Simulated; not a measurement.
**CH2N (SMILES [H]/[C]=N\[H]): UBLYP/STO-3G**

What is the electronic atomisation energy of CH2N at UBLYP/STO-3G? 

The calculation is run with an electronic-structure code.

55 further runs of the same task are left out: 55 set aside as unsound or not needed.

## Step 1: The structure to begin with

CH2N: 4 atoms, total charge 0, spin state doublet. As SMILES, `[H]/[C]=N\[H]`. The shape is that of a GFN2-xTB optimisation.

Bond lengths: C1–N2 1.210 Å, C1–H3 1.081 Å, N2–H4 1.023 Å. Angles: C1–N2–H4 130.6°, N2–C1–H3 137.7°.

## Step 2: The energy at UBLYP/STO-3G

Input file run.yaml:

```yaml
crystal:
  periodic: [false, false, false]
  atoms:
    - symbol: C
      position_ang: [0.385180, -0.232320, 0.515520]
    - symbol: N
      position_ang: [0.247250, 0.607200, -0.344340]
    - symbol: H
      position_ang: [-0.141410, -1.107130, 0.869550]
    - symbol: H
      position_ang: [-0.491010, 0.732250, -1.040720]
basis:
  gaussian: {orbitals: STO-3G}
total_charge: 0
accuracy: high
magnetization: {spin_polarized: true, initial_magnetization: 1}
hamiltonian: {xc: {name: BLYP}}
```

Launch:

```sh
$ dft run run.yaml --threads 1 --pin off --max-ram 2610MiB --events-out events.jsonl --progress --plain --runs-dir runs
```

What it wrote:

```text
Warning: RAYON_NUM_THREADS=1 ignored (pool sized by the plan → 1); use --threads N
Functional definition: BLYP
  name "BLYP"
  parameter beta = 0.0042
  parameter a = 0.04918
  parameter b = 0.132
  parameter c = 0.2533
  parameter d = 0.349
  exchange = b88_x(beta = beta)
  correlation = lyp_c(a = a, b = b, c = c, d = d)
188 factors; integrals over basis functions are off by at most 9.4e-9 eV
mean field evaluation 1: about -2521.4010 eV, gradient 7.6e0 eV
mean field evaluation 2: about -2519.6197 eV, gradient 2.1e1 eV
mean field evaluation 4: about -2521.7942 eV, gradient 3.0e-1 eV
mean field evaluation 8: about -2521.7412 eV, gradient 5.1e-3 eV
mean field evaluation 16: about -2521.7412 eV, gradient 7.3e-8 eV
mean field -2521.74124210 eV, -92.6722813497 hartree, gradient 7.3e-8 eV, S^2 0.751524; 0 other end points of the search recorded, 0 dependent functions left out
reference -2521.74127182 eV, -92.6722824418 hartree; 8, 7 occupied and 4, 5 virtual orbitals, 188 factors
Total energy: -2521.74127182 eV, -92.6722824418 hartree
```

It took 0.87 s on 1 thread of Arm Neoverse V1, shared host; peak memory 0.1 GiB.

## Step 3: The C atom, same level

Input file input.yaml:

```yaml
crystal:
  periodic: [false, false, false]
  atoms:
    - symbol: C
      position_ang: [0.000000, 0.000000, 0.000000]
basis:
  gaussian:
    orbitals: STO-3G
magnetization:
  spin_polarized: true
  initial_magnetization: 2
hamiltonian:
  xc: {name: BLYP}
accuracy: high
```

Run the same way, it converges to -37.33296 Eh (log not shown).

## Step 4: The H atom, same level

Input file job.yaml:

```yaml
crystal:
  periodic: [false, false, false]
  atoms:
    - {symbol: H, position_ang: [0.000000, 0.000000, 0.000000]}
basis:
  gaussian: {orbitals: STO-3G}
magnetization: {spin_polarized: true, initial_magnetization: 1}
hamiltonian: {xc: {name: BLYP}}
accuracy: high
```

Launch:

```sh
$ dft run job.yaml --threads 1 --pin off --max-ram 2610MiB --events-out events.jsonl --progress --plain --runs-dir runs
```

What it wrote, cut to the lines that bear on the results:

```text
Warning: RAYON_NUM_THREADS=1 ignored (pool sized by the plan → 1); use --threads N
[... 9 set-up lines as earlier in the session ...]
1 factors; integrals over basis functions are off by at most 4.6e-10 eV
mean field evaluation 1: about -12.5918 eV, gradient 0.0e0 eV
mean field evaluation 2: about -12.5918 eV, gradient 0.0e0 eV
mean field -12.59181263 eV, -0.4627405790 hartree, gradient 0.0e0 eV, S^2 0.750000; 0 other end points of the search recorded, 0 dependent functions left out
reference -12.59183075 eV, -0.4627412451 hartree; 1, 0 occupied and 0, 1 virtual orbitals, 1 factors
Total energy: -12.59183075 eV, -0.4627412451 hartree
```

It took 0.08 s on 1 thread of Arm Neoverse V1, shared host.

## Step 5: The N atom

Input file in.yaml:

```yaml
crystal:
  periodic: [false, false, false]
  atoms:
    - {symbol: N, position_ang: [0.000000, 0.000000, 0.000000]}
basis:
  gaussian:
    orbitals: STO-3G
magnetization:
  spin_polarized: true
  initial_magnetization: 3
hamiltonian:
  xc: {name: BLYP}
accuracy: high
```

Launch:

```sh
$ dft run in.yaml --threads 1 --pin off --max-ram 2610MiB --events-out events.jsonl --progress --plain --runs-dir runs
```

What it wrote, cut to the lines that bear on the results:

```text
Warning: RAYON_NUM_THREADS=1 ignored (pool sized by the plan → 1); use --threads N
[... 9 set-up lines as earlier in the session ...]
15 factors; integrals over basis functions are off by at most 1.1e-9 eV
mean field evaluation 1: about -1465.6192 eV, gradient 1.8e-9 eV
mean field evaluation 2: about -1465.6191 eV, gradient 4.5e-10 eV
mean field -1465.61914257 eV, -53.8605100572 hartree, gradient 0.0e0 eV, S^2 3.750000; 0 other end points of the search recorded, 0 dependent functions left out
reference -1465.61916155 eV, -53.8605107546 hartree; 5, 2 occupied and 0, 3 virtual orbitals, 15 factors
Total energy: -1465.61916155 eV, -53.8605107546 hartree
```

Run time: 0.16 s. Hardware: 1 thread of Arm Neoverse V1, shared host.

## Step 6: What came out

At UBLYP/STO-3G:

| quantity | value |
| --- | --- |
| molecule: total energy | -92.67228 Eh |
| molecule: ⟨S²⟩ | 0.752 |
| C atom: total energy | -37.33296 Eh |
| C atom: ⟨S²⟩ | 2.000 |
| H atom: total energy | -0.46274 Eh |
| H atom: ⟨S²⟩ | 0.750 |
| N atom: total energy | -53.86051 Eh |
| N atom: ⟨S²⟩ | 3.750 |
| electronic atomisation energy | 15.057 eV |

Taking the molecule apart into free atoms costs 15.06 eV (347 kcal/mol), before zero-point energy and without spin-orbit coupling. In a minimal basis such a difference can be off by several eV, whatever the method.
